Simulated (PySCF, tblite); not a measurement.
# CH4GeO: diradical character, part 3 of 3

tblite 0.8.0 and PySCF 2.14.0. Atoms count from 0. The steps go on from the part before.

## Step 16: Diradical character: M06-2X/def2-SVP, geometry of multiplicity 1

What the job is given:

```
{"job": {"kind": "bs", "xc": "M06-2X", "basis": "def2-SVP", "rks": true, "grid": 2}, "charge": 0, "high_spin_multiplicity": 3}
Ge     1.651874    -0.056325    -0.792237
O      0.408410     0.260184     0.452562
C     -0.926885    -0.132156     0.299303
H      2.794825     0.648881     0.077176
H     -1.116461    -0.660187    -0.655570
H     -1.586056     0.751806     0.338620
H     -1.218942    -0.802393     1.125590
```

Method: M06-2X/def2-SVP high-spin, broken-symmetry and restricted single points, gas phase.

Standard output:

```text
high-spin state, multiplicity 3
final grid: 56944 points
cycle   1  E = -2192.2398951247  dE = -1.139e-02  |g| = 6.799e-02  |ddm| = 2.642e-01
cycle   2  E = -2192.2401823347  dE = -2.872e-04  |g| = 7.433e-02  |ddm| = 1.350e-01
cycle   3  E = -2192.2423441213  dE = -2.162e-03  |g| = 1.506e-02  |ddm| = 5.913e-02
cycle   4  E = -2192.2424276028  dE = -8.348e-05  |g| = 3.649e-03  |ddm| = 1.179e-02
cycle   5  E = -2192.2424355503  dE = -7.948e-06  |g| = 1.508e-03  |ddm| = 5.271e-03
cycle   6  E = -2192.2424374599  dE = -1.910e-06  |g| = 4.562e-04  |ddm| = 2.505e-03
cycle   7  E = -2192.2424379123  dE = -4.524e-07  |g| = 1.693e-04  |ddm| = 1.518e-03
cycle   8  E = -2192.2424380155  dE = -1.032e-07  |g| = 6.930e-05  |ddm| = 8.088e-04
cycle   9  E = -2192.2424380289  dE = -1.339e-08  |g| = 2.749e-05  |ddm| = 2.941e-04
cycle  10  E = -2192.2424380301  dE = -1.193e-09  |g| = 9.442e-06  |ddm| = 7.925e-05
converged SCF energy = -2192.2424380301

broken-symmetry state, M_S = 0, start: spins of the second site flipped
final grid: 56944 points
cycle   1  E = -2192.2893226978  dE = -6.122e-02  |g| = 5.767e-02  |ddm| = 5.224e-01
cycle   2  E = -2192.3038704130  dE = -1.455e-02  |g| = 3.314e-02  |ddm| = 2.341e-01
cycle   3  E = -2192.3099500529  dE = -6.080e-03  |g| = 2.971e-02  |ddm| = 1.684e-01
cycle   4  E = -2192.3125086636  dE = -2.559e-03  |g| = 1.631e-02  |ddm| = 1.013e-01
cycle   5  E = -2192.3145663411  dE = -2.058e-03  |g| = 9.154e-03  |ddm| = 1.340e-01
cycle   6  E = -2192.3153336542  dE = -7.673e-04  |g| = 5.730e-03  |ddm| = 9.207e-02
cycle   7  E = -2192.3155885552  dE = -2.549e-04  |g| = 3.460e-03  |ddm| = 5.505e-02
cycle   8  E = -2192.3156877785  dE = -9.922e-05  |g| = 1.350e-03  |ddm| = 4.288e-02
cycle   9  E = -2192.3157039092  dE = -1.613e-05  |g| = 5.044e-04  |ddm| = 2.125e-02
cycle  10  E = -2192.3157046545  dE = -7.453e-07  |g| = 1.646e-04  |ddm| = 4.627e-03
cycle  11  E = -2192.3157046699  dE = -1.545e-08  |g| = 3.477e-05  |ddm| = 5.155e-04
cycle  12  E = -2192.3157046708  dE = -8.818e-10  |g| = 1.289e-05  |ddm| = 1.511e-04
converged SCF energy = -2192.3157046708

<S^2> high spin = 2.0056, broken symmetry = 0.0000
E(HS) - E(BS) = 16080.17 cm-1
J_noodleman = -16080.17 cm-1
J_unprojected = -8040.08 cm-1
J_yamaguchi = -8017.74 cm-1

restricted closed-shell singlet
final grid: 56944 points
cycle   1  E = -2192.3153808747  dE = -5.079e-03  |g| = 3.634e-02  |ddm| = 2.501e-01
cycle   2  E = -2192.3153900617  dE = -9.187e-06  |g| = 3.957e-02  |ddm| = 5.659e-02
cycle   3  E = -2192.3156883101  dE = -2.982e-04  |g| = 7.875e-03  |ddm| = 3.122e-02
cycle   4  E = -2192.3157031116  dE = -1.480e-05  |g| = 1.716e-03  |ddm| = 7.838e-03
cycle   5  E = -2192.3157044975  dE = -1.386e-06  |g| = 6.233e-04  |ddm| = 3.081e-03
cycle   6  E = -2192.3157046611  dE = -1.636e-07  |g| = 1.172e-04  |ddm| = 1.142e-03
cycle   7  E = -2192.3157046710  dE = -9.841e-09  |g| = 1.973e-05  |ddm| = 3.270e-04
converged SCF energy = -2192.3157046710
```

Wall time 11 s (1 thread of Arm Neoverse V2, shared host); peak memory 0.39 GiB.

The broken-symmetry state collapsed to a closed shell, so its J has no meaning.

Key values:

```tsv
quantity	value
closed shell less high spin	-46.0 kcal/mol
```

## Step 17: Diradical character: M06/def2-SVP, geometry of multiplicity 1

Settings changed since step 16:

```diff
@@ -1,2 +1,2 @@
-{"job": {"kind": "bs", "xc": "M06-2X", "basis": "def2-SVP", "rks": true, "grid": 2}, "charge": 0, "high_spin_multiplicity": 3}
+{"job": {"kind": "bs", "xc": "M06", "basis": "def2-SVP", "rks": true, "grid": 2}, "charge": 0, "high_spin_multiplicity": 3}
 Ge     1.651874    -0.056325    -0.792237
```

Level: M06/def2-SVP high-spin, broken-symmetry and restricted single points, gas phase.

Standard output:

```text
high-spin state, multiplicity 3
final grid: 56944 points
cycle   1  E = -2192.1505421371  dE = -2.865e-02  |g| = 1.451e-01  |ddm| = 5.120e-01
cycle   2  E = -2192.1448050796  dE =  5.737e-03  |g| = 1.844e-01  |ddm| = 2.500e-01
cycle   3  E = -2192.1567468241  dE = -1.194e-02  |g| = 6.168e-02  |ddm| = 1.711e-01
cycle   4  E = -2192.1580943477  dE = -1.348e-03  |g| = 5.402e-03  |ddm| = 4.459e-02
cycle   5  E = -2192.1581171713  dE = -2.282e-05  |g| = 4.304e-03  |ddm| = 1.429e-02
cycle   6  E = -2192.1581286581  dE = -1.149e-05  |g| = 1.275e-03  |ddm| = 5.849e-03
cycle   7  E = -2192.1581299809  dE = -1.323e-06  |g| = 2.428e-04  |ddm| = 2.637e-03
cycle   8  E = -2192.1581300461  dE = -6.518e-08  |g| = 9.323e-05  |ddm| = 6.783e-04
cycle   9  E = -2192.1581300519  dE = -5.841e-09  |g| = 3.995e-05  |ddm| = 1.979e-04
converged SCF energy = -2192.1581300519

broken-symmetry state, M_S = 0, start: spins of the second site flipped
final grid: 56944 points
cycle   1  E = -2192.2302684665  dE = -8.154e-02  |g| = 7.622e-02  |ddm| = 7.698e-01
cycle   2  E = -2192.2417134543  dE = -1.144e-02  |g| = 7.856e-02  |ddm| = 2.846e-01
cycle   3  E = -2192.2453311792  dE = -3.618e-03  |g| = 4.064e-02  |ddm| = 1.085e-01
cycle   4  E = -2192.2477249959  dE = -2.394e-03  |g| = 1.341e-02  |ddm| = 1.035e-01
cycle   5  E = -2192.2485720479  dE = -8.471e-04  |g| = 8.195e-03  |ddm| = 8.031e-02
cycle   6  E = -2192.2487897817  dE = -2.177e-04  |g| = 2.726e-03  |ddm| = 5.145e-02
cycle   7  E = -2192.2488030569  dE = -1.328e-05  |g| = 7.159e-04  |ddm| = 1.130e-02
cycle   8  E = -2192.2488039080  dE = -8.511e-07  |g| = 3.401e-04  |ddm| = 3.115e-03
cycle   9  E = -2192.2488039887  dE = -8.074e-08  |g| = 9.540e-05  |ddm| = 6.948e-04
cycle  10  E = -2192.2488039939  dE = -5.207e-09  |g| = 2.354e-05  |ddm| = 1.401e-04
converged SCF energy = -2192.2488039939

<S^2> high spin = 2.0031, broken symmetry = 0.0000
E(HS) - E(BS) = 19900.63 cm-1
J_noodleman = -19900.63 cm-1
J_unprojected = -9950.31 cm-1
J_yamaguchi = -9935.16 cm-1

restricted closed-shell singlet
final grid: 56944 points
cycle   1  E = -2192.2443368906  dE = -2.581e-03  |g| = 1.470e-01  |ddm| = 3.356e-01
cycle   2  E = -2192.2331065327  dE =  1.123e-02  |g| = 2.804e-01  |ddm| = 3.160e-01
cycle   3  E = -2192.2487755287  dE = -1.567e-02  |g| = 9.316e-03  |ddm| = 2.050e-01
cycle   4  E = -2192.2488017730  dE = -2.624e-05  |g| = 3.182e-03  |ddm| = 1.945e-02
cycle   5  E = -2192.2488038828  dE = -2.110e-06  |g| = 7.850e-04  |ddm| = 3.461e-03
cycle   6  E = -2192.2488039863  dE = -1.035e-07  |g| = 1.636e-04  |ddm| = 7.366e-04
cycle   7  E = -2192.2488039937  dE = -7.353e-09  |g| = 4.615e-05  |ddm| = 2.970e-04
converged SCF energy = -2192.2488039937
```

Run time: 10 s. Hardware: 1 thread of Arm Neoverse V2, shared host; peak memory 0.39 GiB.

The broken-symmetry state collapsed to a closed shell, so its J has no meaning.

Key values:

```tsv
quantity	value
closed shell less high spin	-56.9 kcal/mol
```

## Step 18: Diradical character: CASSCF and SC-NEVPT2/def2-SVP (2,2), geometry of multiplicity 1

Settings changed since step 17:

```diff
@@ -1,2 +1,2 @@
-{"job": {"kind": "bs", "xc": "M06", "basis": "def2-SVP", "rks": true, "grid": 2}, "charge": 0, "high_spin_multiplicity": 3}
+{"job": {"kind": "cas", "basis": "def2-SVP", "active": "natural", "max": 4, "thr": 0.006, "orbitals": "low", "fc": false}, "charge": 0, "high_spin_multiplicity": 3}
 Ge     1.651874    -0.056325    -0.792237
```

Method: CASSCF and SC-NEVPT2/def2-SVP spin states, gas phase.

Standard output:

```text
start orbitals: natural orbitals of the high-spin HF determinant (converged)
active space: 2 electrons in 2 orbitals, 24 closed; orbitals optimised for multiplicities 1
macro   0  E = -2190.0510857606  dE =  0.000e+00  |g| = 2.098e-01
macro   1  E = -2190.0638550243  dE = -1.277e-02  |g| = 6.838e-02
macro   2  E = -2190.0654484620  dE = -1.593e-03  |g| = 6.893e-02
macro   3  E = -2190.0665116585  dE = -1.063e-03  |g| = 1.698e-02
macro   4  E = -2190.0665628954  dE = -5.124e-05  |g| = 6.257e-03
macro   5  E = -2190.0665711626  dE = -8.267e-06  |g| = 3.475e-03
macro   6  E = -2190.0665725162  dE = -1.354e-06  |g| = 1.617e-03
macro   7  E = -2190.0665727159  dE = -1.996e-07  |g| = 3.787e-04
macro   8  E = -2190.0665727417  dE = -2.582e-08  |g| = 1.860e-04
CASSCF converged, mean energy = -2190.0665727417
2S+1 = 3  root 0  E(CAS) = -2189.89417639  E(NEVPT2) = -2190.50675515  occupations 1.000 1.000
2S+1 = 1  root 0  E(CAS) = -2190.06657274  E(NEVPT2) = -2190.63850620  occupations 1.942 0.058
2S+1 = 1  root 1  E(CAS) = -2189.69877607  E(NEVPT2) = -2190.43271533  occupations 1.000 1.000
2S+1 = 1  root 2  E(CAS) = -2189.48298721  E(NEVPT2) = -2190.29640474  occupations 1.942 0.058
D(spin-spin) = -0.3967 cm-1, E/D = 0.012
D(spin-orbit) = 1.0564 cm-1, D(total) = 1.2620 cm-1, E/D = 0.155
```

Run time: 2 s. Hardware: 1 thread of Arm Neoverse V2, shared host; peak memory 0.39 GiB.

J and the spin gap of this run are not to be taken as properties: the orbitals were optimised for multiplicity 1 alone, so the other state lies too high.

## Step 19: Diradical character: CASSCF and SC-NEVPT2/cc-pVDZ (2,2), geometry of multiplicity 1

What the job is given:

```
{"job": {"kind": "cas", "basis": "cc-pVDZ", "active": "natural", "max": 8, "x2c": false}, "charge": 0, "high_spin_multiplicity": 3}
Ge     1.651874    -0.056325    -0.792237
O      0.408410     0.260184     0.452562
C     -0.926885    -0.132156     0.299303
H      2.794825     0.648881     0.077176
H     -1.116461    -0.660187    -0.655570
H     -1.586056     0.751806     0.338620
H     -1.218942    -0.802393     1.125590
```

Method: CASSCF and SC-NEVPT2/cc-pVDZ spin states, gas phase.

Standard output:

```text
start orbitals: natural orbitals of the high-spin HF determinant (converged)
active space: 2 electrons in 2 orbitals, 24 closed; orbitals optimised for multiplicities 3 1
macro   0  E = -2190.3443140020  dE =  0.000e+00  |g| = 1.011e-01
macro   1  E = -2190.3462886155  dE = -1.975e-03  |g| = 2.960e-02
macro   2  E = -2190.3466101034  dE = -3.215e-04  |g| = 1.032e-02
macro   3  E = -2190.3466540008  dE = -4.390e-05  |g| = 5.268e-03
macro   4  E = -2190.3466656895  dE = -1.169e-05  |g| = 2.135e-03
macro   5  E = -2190.3466665382  dE = -8.488e-07  |g| = 1.106e-03
macro   6  E = -2190.3466667129  dE = -1.747e-07  |g| = 4.929e-04
macro   7  E = -2190.3466667433  dE = -3.046e-08  |g| = 1.210e-04
CASSCF converged, mean energy = -2190.3466667433
2S+1 = 3  root 0  E(CAS) = -2190.31068868  E(NEVPT2) = -2190.72576356  occupations 1.000 1.000
2S+1 = 1  root 0  E(CAS) = -2190.38264480  E(NEVPT2) = -2190.80463371  occupations 1.945 0.055
2S+1 = 1  root 1  E(CAS) = -2190.20693568  E(NEVPT2) = -2190.67149436  occupations 1.000 1.000
2S+1 = 1  root 2  E(CAS) = -2190.06498952  E(NEVPT2) = -2190.52255020  occupations 1.945 0.055
D(spin-spin) = -0.1907 cm-1, E/D = 0.202
D(spin-orbit) = -1.6447 cm-1, D(total) = -1.4929 cm-1, E/D = 0.051
```

Wall time 1.9 s (1 thread of Arm Neoverse V2, shared host); peak memory 0.39 GiB.

From this job:

```tsv
quantity	value
low less high spin (NEVPT2)	-49.5 kcal/mol
diradical index y0	0.05
zero-field D	-1.493 cm⁻¹
```

## Step 20: Diradical character (CH4GeO (-2) (triplet)): HF/def2-SVP, other SCF options, geometry of multiplicity 1

Settings changed since step 19:

```diff
@@ -1,2 +1,2 @@
-{"job": {"kind": "cas", "basis": "cc-pVDZ", "active": "natural", "max": 8, "x2c": false}, "charge": 0, "high_spin_multiplicity": 3}
+{"job": {"kind": "bs", "xc": "HF", "basis": "def2-SVP", "rks": true, "grid": 1, "scf": {"max_cycle": 65}}, "charge": -2, "high_spin_multiplicity": 3}
 Ge     1.651874    -0.056325    -0.792237
```

Level: HF/def2-SVP high-spin, broken-symmetry and restricted single points, gas phase.

Standard output:

```text
high-spin state, multiplicity 3
final grid: 27664 points
cycle   1  E = -2189.5798528093  dE = -1.935e-01  |g| = 4.829e-01  |ddm| = 2.929e+00
cycle   2  E = -2189.6626956465  dE = -8.284e-02  |g| = 3.590e-01  |ddm| = 3.132e+00
cycle   3  E = -2189.7136351609  dE = -5.094e-02  |g| = 4.163e-02  |ddm| = 4.328e-01
cycle   4  E = -2189.7167488963  dE = -3.114e-03  |g| = 1.656e-02  |ddm| = 6.915e-01
cycle   5  E = -2189.7180869787  dE = -1.338e-03  |g| = 1.313e-02  |ddm| = 6.657e-01
cycle   6  E = -2189.7188708575  dE = -7.839e-04  |g| = 1.074e-02  |ddm| = 5.080e-01
cycle   7  E = -2189.7199461093  dE = -1.075e-03  |g| = 8.756e-03  |ddm| = 9.009e-01
cycle   8  E = -2189.7210372561  dE = -1.091e-03  |g| = 6.197e-03  |ddm| = 1.308e+00
cycle   9  E = -2189.7216297471  dE = -5.925e-04  |g| = 4.739e-03  |ddm| = 1.057e+00
cycle  10  E = -2189.7220097056  dE = -3.800e-04  |g| = 3.433e-03  |ddm| = 9.507e-01
cycle  11  E = -2189.7222413843  dE = -2.317e-04  |g| = 2.304e-03  |ddm| = 8.551e-01
cycle  12  E = -2189.7223326638  dE = -9.128e-05  |g| = 1.463e-03  |ddm| = 5.272e-01
cycle  13  E = -2189.7223763946  dE = -4.373e-05  |g| = 7.364e-04  |ddm| = 4.842e-01
cycle  14  E = -2189.7223803202  dE = -3.926e-06  |g| = 5.381e-04  |ddm| = 8.405e-02
cycle  15  E = -2189.7223821753  dE = -1.855e-06  |g| = 3.870e-04  |ddm| = 1.615e-01
cycle  16  E = -2189.7223825933  dE = -4.179e-07  |g| = 1.640e-04  |ddm| = 6.334e-02
cycle  17  E = -2189.7223827285  dE = -1.352e-07  |g| = 6.498e-05  |ddm| = 2.565e-02
cycle  18  E = -2189.7223827452  dE = -1.673e-08  |g| = 3.213e-05  |ddm| = 6.820e-03
cycle  19  E = -2189.7223827482  dE = -3.008e-09  |g| = 1.682e-05  |ddm| = 2.756e-03
converged SCF energy = -2189.7223827482

broken-symmetry state, M_S = 0, start: spins of the second site flipped
final grid: 27664 points
cycle   1  E = -2189.7181608728  dE = -4.924e-03  |g| = 2.563e-02  |ddm| = 4.721e-01
cycle   2  E = -2189.7192018517  dE = -1.041e-03  |g| = 1.282e-02  |ddm| = 2.496e-01
cycle   3  E = -2189.7196647786  dE = -4.629e-04  |g| = 5.171e-03  |ddm| = 3.406e-01
cycle   4  E = -2189.7197373799  dE = -7.260e-05  |g| = 3.443e-03  |ddm| = 1.414e-01
cycle   5  E = -2189.7198173908  dE = -8.001e-05  |g| = 1.873e-03  |ddm| = 2.584e-01
cycle   6  E = -2189.7198511152  dE = -3.372e-05  |g| = 1.404e-03  |ddm| = 1.877e-01
cycle   7  E = -2189.7198673136  dE = -1.620e-05  |g| = 1.064e-03  |ddm| = 1.227e-01
cycle   8  E = -2189.7198801221  dE = -1.281e-05  |g| = 7.795e-04  |ddm| = 1.273e-01
cycle   9  E = -2189.7198904928  dE = -1.037e-05  |g| = 3.908e-04  |ddm| = 1.621e-01
cycle  10  E = -2189.7198927881  dE = -2.295e-06  |g| = 1.568e-04  |ddm| = 9.097e-02
cycle  11  E = -2189.7198929864  dE = -1.983e-07  |g| = 5.942e-05  |ddm| = 2.205e-02
cycle  12  E = -2189.7198930017  dE = -1.537e-08  |g| = 3.100e-05  |ddm| = 5.269e-03
cycle  13  E = -2189.7198930050  dE = -3.234e-09  |g| = 1.541e-05  |ddm| = 8.484e-04
converged SCF energy = -2189.7198930050

<S^2> high spin = 2.0198, broken symmetry = 1.0251
E(HS) - E(BS) = -546.44 cm-1
J_noodleman = 546.44 cm-1
J_unprojected = 273.22 cm-1
J_yamaguchi = 549.39 cm-1

restricted closed-shell singlet
final grid: 27664 points
cycle   1  E = -2189.7483694321  dE = -2.357e-02  |g| = 1.177e-01  |ddm| = 7.393e-01
cycle   2  E = -2189.7503858694  dE = -2.016e-03  |g| = 7.398e-02  |ddm| = 1.742e-01
cycle   3  E = -2189.7511532997  dE = -7.674e-04  |g| = 8.029e-03  |ddm| = 5.728e-02
cycle   4  E = -2189.7511999596  dE = -4.666e-05  |g| = 3.745e-03  |ddm| = 2.479e-02
cycle   5  E = -2189.7512084627  dE = -8.503e-06  |g| = 1.182e-03  |ddm| = 1.099e-02
cycle   6  E = -2189.7512092890  dE = -8.263e-07  |g| = 3.423e-04  |ddm| = 3.453e-03
cycle   7  E = -2189.7512093519  dE = -6.290e-08  |g| = 1.010e-04  |ddm| = 9.524e-04
cycle   8  E = -2189.7512093565  dE = -4.616e-09  |g| = 1.918e-05  |ddm| = 2.830e-04
converged SCF energy = -2189.7512093565
```

It took 2 s on 1 thread of Arm Neoverse V2, shared host; peak memory 0.39 GiB.

What is wrong: the input is at fault (wrong charge), so its values are no properties of the molecule.

## Step 21: Spin gaps side by side

J for H = −2J S1·S2; the gap is low spin less high spin (projected; unprojected where the broken-symmetry state collapsed; or NEVPT2):

```tsv
step	level	geometry	J (cm⁻¹)	gap (kcal/mol)	time
5	CASSCF and SC-NEVPT2/def2-SVP (2,2)	geometry of multiplicity 3	–	-27.4	1.9 s
8	M06-2X/def2-SVP	geometry of multiplicity 3	–	-23.1	14 s
9	M06/def2-SVP	geometry of multiplicity 3	–	-33.8	11 s
11	CASSCF and SC-NEVPT2/cc-pVDZ (2,2)	geometry of multiplicity 3	–	-27.2	2 s
13	CASSCF and SC-NEVPT2/def2-SVP (2,2)	geometry of multiplicity 1	–	-49.7	1.9 s
15	HF/def2-SVP	geometry of multiplicity 1	–	-37.1	1.1 s
16	M06-2X/def2-SVP	geometry of multiplicity 1	–	-46.0	11 s
17	M06/def2-SVP	geometry of multiplicity 1	–	-56.9	10 s
19	CASSCF and SC-NEVPT2/cc-pVDZ (2,2)	geometry of multiplicity 1	–	-49.5	1.9 s
```

CASSCF times leave out a start SCF that an earlier step had already made.

## Step 22: Summary of results

What follows sums up all 3 parts.

| quantity | value |
| --- | --- |
| low less high spin (NEVPT2) (step 5, CASSCF and SC-NEVPT2/def2-SVP (2,2), geometry of multiplicity 3) | -27.4 kcal/mol |
| diradical index y0 (step 5, CASSCF and SC-NEVPT2/def2-SVP (2,2), geometry of multiplicity 3) | 0.09 |
| zero-field D (step 5, CASSCF and SC-NEVPT2/def2-SVP (2,2), geometry of multiplicity 3) | -4.473 cm⁻¹ |
| relaxed multiplicity 1 less 3 (PBE0-D3(BJ)/def2-SVP, unprojected, ⟨S²⟩ 0.00 and 2.00) | -41.3 kcal/mol |
| runs | 0 failed, 2 ended on unsound input |

What this shows: Step 6 is set aside for J and the spin gap: the orbitals were optimised for multiplicity 1 alone, so the other state lies too high. Step 7 is set aside for J and the spin gap: the broken-symmetry state has ⟨S²⟩ 0.34 where antiparallel sites give about 1.0, so the electrons meant to stay apart are largely paired. In steps 5, 11, 13, 19 y0 is under 0.15: in the low-spin state the magnetic electrons pair up in one orbital, so J is a formal number and only the gap is given.
